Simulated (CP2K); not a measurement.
# CH5BO2Si (SMILES O=C([SiH3])BO): GFN0-xTB

Aim: the energy change on altering one bond length of CH5BO2Si at GFN0-xTB, from 2 runs. 

The results are computed with CP2K 2026.2.

1 further run of the same task is left out (set aside as unsound or not needed).

## Step 1: The system as given

The species is CH5BO2Si (10 atoms), meant as a singlet with charge 0. SMILES: `O=C([SiH3])BO`. The shape is that of a GFN2-xTB optimisation. This is one conformer, not always the lowest.

Bond lengths: O1–C2 1.228 Å, C2–Si3 1.922 Å, C2–B4 1.625 Å, B4–O5 1.318 Å, Si3–H6 1.459 Å, Si3–H7 1.464 Å, Si3–H8 1.463 Å, B4–H9 1.168 Å, O5–H10 0.969 Å. Some angles: O1–C2–Si3 119.4°, O1–C2–B4 116.3°, Si3–C2–B4 124.3°, C2–B4–O5 115.4°, C2–Si3–H6 108.7°, C2–Si3–H7 106.7°, C2–Si3–H8 107.1°, C2–B4–H9 124.8°, O5–B4–H9 119.8°, B4–O5–H10 112.9°.

## Step 2: Energy and forces at GFN0-xTB

molecule.xyz reads:

```xyz
10

O      0.208840     1.677820     0.162160
C      0.054260     0.465340     0.044190
Si    -0.090380    -0.624890     1.620080
B     -0.007690    -0.107870    -1.474710
O      0.117430     0.796530    -2.425880
H     -0.129260     0.245880     2.790110
H      1.082430    -1.500510     1.635730
H     -1.314750    -1.414960     1.486150
H     -0.153600    -1.231920    -1.757640
H      0.232710     1.694570    -2.080190
```

job.inp reads:

```
&GLOBAL
   PROJECT job
   RUN_TYPE ENERGY_FORCE
   PRINT_LEVEL MEDIUM
&END GLOBAL

&FORCE_EVAL
   METHOD QS
   &DFT
      CHARGE 0
      MULTIPLICITY 1
      ! Quickstep
      &QS
         METHOD XTB
         EPS_DEFAULT 1.0E-10
         &XTB
            GFN_TYPE 0
            CHECK_ATOMIC_CHARGES F
         &END XTB
      &END QS
      ! no periodic images
      &POISSON
         PERIODIC NONE
         POISSON_SOLVER ANALYTIC
      &END POISSON
      &SCF
         SCF_GUESS ATOMIC
         EPS_SCF 1.0E-07
         MAX_SCF 150
         ADDED_MOS 4
         &DIAGONALIZATION
            ALGORITHM STANDARD
         &END DIAGONALIZATION
         &MIXING
            METHOD DIRECT_P_MIXING
            ALPHA 0.4
         &END MIXING
         &SMEAR ON
            METHOD FERMI_DIRAC
            ELECTRONIC_TEMPERATURE [K] 300
         &END SMEAR
      &END SCF
      &PRINT
         &MOMENTS
            PERIODIC F
            REFERENCE COM
            MAX_MOMENT 1
         &END MOMENTS
         &MO ON
            ENERGIES T
            OCCUPATION_NUMBERS T
            NDIGITS 6
            &EACH
               QS_SCF 0
            &END EACH
            ADD_LAST NUMERIC
         &END MO
         &HIRSHFELD OFF
         &END HIRSHFELD
      &END PRINT
   &END DFT
   ! atoms, cell and kinds
   &SUBSYS
      &CELL
         ABC [angstrom] 12.4 13.2 15.2
         PERIODIC NONE
      &END CELL
      &TOPOLOGY
         COORD_FILE_NAME molecule.xyz
         COORD_FILE_FORMAT XYZ
         &CENTER_COORDINATES
         &END CENTER_COORDINATES
      &END TOPOLOGY
   &END SUBSYS
   &PRINT
      &FORCES ON
      &END FORCES
   &END PRINT
&END FORCE_EVAL
```

Launch:

```
$ OMP_NUM_THREADS=1 cp2k.psmp -i job.inp > job.out 2>&1
```

The log of the run, shortened:

```text
CP2K| version string:                                       CP2K version 2026.2
[...]
 GLOBAL| Method name                                                        CP2K
[...]
 GLOBAL| Run type                                                   ENERGY_FORCE
[...]
                             - Atoms:                                         10
[...]
                             - Spherical basis functions:                     35
[...]
 Number of electrons:                                                         28
[...]
  Fermi energy:                                                -0.34190615339049
[...]
 TB_DIPOLE| Moment [Debye]         -0.04686374      -0.34403951      -1.38730337
 TB_DIPOLE| Derivative [a.u.]       0.00000000       0.00000000       0.00000000
[...]
 ENERGY| Total FORCE_EVAL ( QS ) energy [hartree]            -14.588490820618743
 FORCES| Atomic forces [hartree/bohr]
 FORCES|   Atom     x               y               z               |f|
 FORCES|      1 -2.05126489E-03 -1.54899397E-02 -7.47769845E-03   1.73222947E-02
 FORCES|      2 -6.00547773E-04 -5.41027449E-03 -1.11038585E-02   1.23663819E-02
 FORCES|      3  8.65748395E-04  2.33990072E-03 -7.02497175E-03   7.45485638E-03
 FORCES|      4  2.68779601E-03  2.22491395E-02  2.21495151E-02   3.15095141E-02
 FORCES|      5  9.86381547E-04  7.53903976E-03  5.05008040E-03   9.12761640E-03
 FORCES|      6 -3.94117521E-05 -2.41137552E-03 -1.27579718E-03   2.72835915E-03
 FORCES|      7 -3.52913636E-03  1.86370958E-03  1.00743982E-03   4.11620600E-03
 FORCES|      8  3.28878957E-03  1.74680141E-03  1.35616715E-03   3.96316053E-03
 FORCES|      9 -9.25694531E-04 -7.07909900E-03  2.59656720E-03   7.59688846E-03
 FORCES|     10 -6.82660217E-04 -5.34790234E-03 -5.27744387E-03   7.54436864E-03
 FORCES| Sum     5.20417043E-17 -2.62810607E-16  1.98625838E-16
 FORCES| Total atomic force                                       3.33511585E-16
[...]
```

Wall time 0.2 s (1 thread of Arm Neoverse V2, shared host).

## Step 3: The distorted shape, same level

molecule.xyz reads:

```xyz
10

O      0.196328     1.587379     0.257278
C      0.041748     0.374899     0.139308
Si    -0.102892    -0.715331     1.715198
B     -0.020202    -0.198311    -1.379592
O      0.117430     0.796530    -2.425880
H     -0.141772     0.155439     2.885228
H      1.069918    -1.590951     1.730848
H     -1.327262    -1.505401     1.581268
H     -0.166112    -1.322361    -1.662522
H      0.232710     1.694570    -2.080190
```

gas.inp reads:

```
&GLOBAL
  PROJECT gas
  RUN_TYPE ENERGY_FORCE
  PRINT_LEVEL MEDIUM
&END GLOBAL
&FORCE_EVAL
  METHOD QS
  &DFT
    CHARGE 0
    MULTIPLICITY 1
    &QS
      METHOD XTB
      EPS_DEFAULT 1.0E-10
      &XTB
        GFN_TYPE 0
        CHECK_ATOMIC_CHARGES F
      &END XTB
    &END QS
    &POISSON
      PERIODIC NONE
      POISSON_SOLVER ANALYTIC
    &END POISSON
    &SCF
      SCF_GUESS ATOMIC
      EPS_SCF 1.0E-07
      MAX_SCF 150
      ADDED_MOS 4
      &DIAGONALIZATION
        ALGORITHM STANDARD
      &END DIAGONALIZATION
      &MIXING
        METHOD DIRECT_P_MIXING
        ALPHA 0.4
      &END MIXING
      &SMEAR ON
        METHOD FERMI_DIRAC
        ELECTRONIC_TEMPERATURE [K] 300
      &END SMEAR
    &END SCF
    &PRINT
      &MOMENTS
        PERIODIC F
        REFERENCE COM
        MAX_MOMENT 1
      &END MOMENTS
      &MO ON
        ENERGIES T
        OCCUPATION_NUMBERS T
        NDIGITS 6
        &EACH
          QS_SCF 0
        &END EACH
        ADD_LAST NUMERIC
      &END MO
      &HIRSHFELD OFF
      &END HIRSHFELD
    &END PRINT
  &END DFT
  &SUBSYS
    &CELL
      ABC [angstrom] 12.4 13.3 15.3
      PERIODIC NONE
    &END CELL
    &TOPOLOGY
      COORD_FILE_NAME molecule.xyz
      COORD_FILE_FORMAT XYZ
      &CENTER_COORDINATES
      &END CENTER_COORDINATES
    &END TOPOLOGY
  &END SUBSYS
  &PRINT
    &FORCES ON
    &END FORCES
  &END PRINT
&END FORCE_EVAL
```

Launch:

```
$ OMP_NUM_THREADS=1 cp2k.psmp -i gas.inp -o gas.out
```

The log of the run, shortened:

```text
CP2K| version string:                                       CP2K version 2026.2
[...]
 GLOBAL| Method name                                                        CP2K
[...]
 GLOBAL| Run type                                                   ENERGY_FORCE
[...]
                             - Atoms:                                         10
[...]
                             - Spherical basis functions:                     35
[...]
 Number of electrons:                                                         28
[...]
  Fermi energy:                                                -0.34444221806222
[...]
 TB_DIPOLE| Moment [Debye]         -0.14547843      -1.04136547      -0.33696098
 TB_DIPOLE| Derivative [a.u.]       0.00000000       0.00000000       0.00000000
[...]
 ENERGY| Total FORCE_EVAL ( QS ) energy [hartree]            -14.580620819950585
 FORCES| Atomic forces [hartree/bohr]
 FORCES|   Atom     x               y               z               |f|
 FORCES|      1 -2.11287605E-03 -1.58519729E-02 -5.81747131E-03   1.70174106E-02
 FORCES|      2 -1.46112293E-04 -2.39385935E-03 -1.96757923E-02   1.98214206E-02
 FORCES|      3  7.90416321E-04  1.74210640E-03 -7.17699833E-03   7.42758357E-03
 FORCES|      4  8.16946890E-03  6.22430711E-02 -1.25798555E-02   6.40249395E-02
 FORCES|      5 -5.03402410E-03 -3.61914593E-02  4.56170365E-02   5.84472168E-02
 FORCES|      6 -1.89735309E-05 -2.25855473E-03 -1.50975878E-03   2.71676297E-03
 FORCES|      7 -3.47608644E-03  1.86284466E-03  1.00361419E-03   4.06947276E-03
 FORCES|      8  3.24175123E-03  1.73526435E-03  1.36400239E-03   3.92181029E-03
 FORCES|      9 -2.48047929E-04 -2.05213697E-03 -1.16708843E-04   2.07036588E-03
 FORCES|     10 -1.16551611E-03 -8.83530319E-03 -1.10806807E-03   8.98046910E-03
 FORCES| Sum    -9.15066634E-17  2.44596010E-16  1.47017815E-16
 FORCES| Total atomic force                                       2.99691367E-16
[...]
```

Run time: 0.2 s. Hardware: 1 thread of Arm Neoverse V2, shared host.

## Step 4: What came out

At GFN0-xTB:

| quantity | value |
| --- | --- |
| first shape: total energy | -14.58849 Eh |
| first shape: dipole moment (from atomic charges alone) | 1.43 D |
| first shape: HOMO energy | -9.96 eV |
| first shape: LUMO energy | -8.65 eV |
| first shape: HOMO–LUMO gap | 1.30 eV |
| first shape: dispersion energy | -6.97 kJ/mol |
| first shape: largest force on an atom | 1.620 eV/Å |
| distorted shape: total energy | -14.58062 Eh |
| distorted shape: dipole moment (from atomic charges alone) | 1.10 D |
| distorted shape: HOMO energy | -10.01 eV |
| distorted shape: LUMO energy | -8.73 eV |
| distorted shape: HOMO–LUMO gap | 1.28 eV |
| distorted shape: dispersion energy | -6.93 kJ/mol |
| distorted shape: largest force on an atom | 3.292 eV/Å |
| energy change with the B4–O5 bond stretched from 1.318 to 1.450 Å | 0.214 eV |

**Reading.** With the B4–O5 bond stretched from 1.318 to 1.450 Å the energy rises by 0.21 eV (20.7 kJ/mol). The first shape isn't relaxed at this level, so the change isn't measured from a minimum. The largest force (first shape) is 1.62 eV/Å: the shape isn't a stationary point for this species at this level. The dipole (first shape) comes from point charges on the atoms alone, without atomic dipoles, so it is partial. The dipole (distorted shape) comes from point charges on the atoms alone, without atomic dipoles, so it is partial.
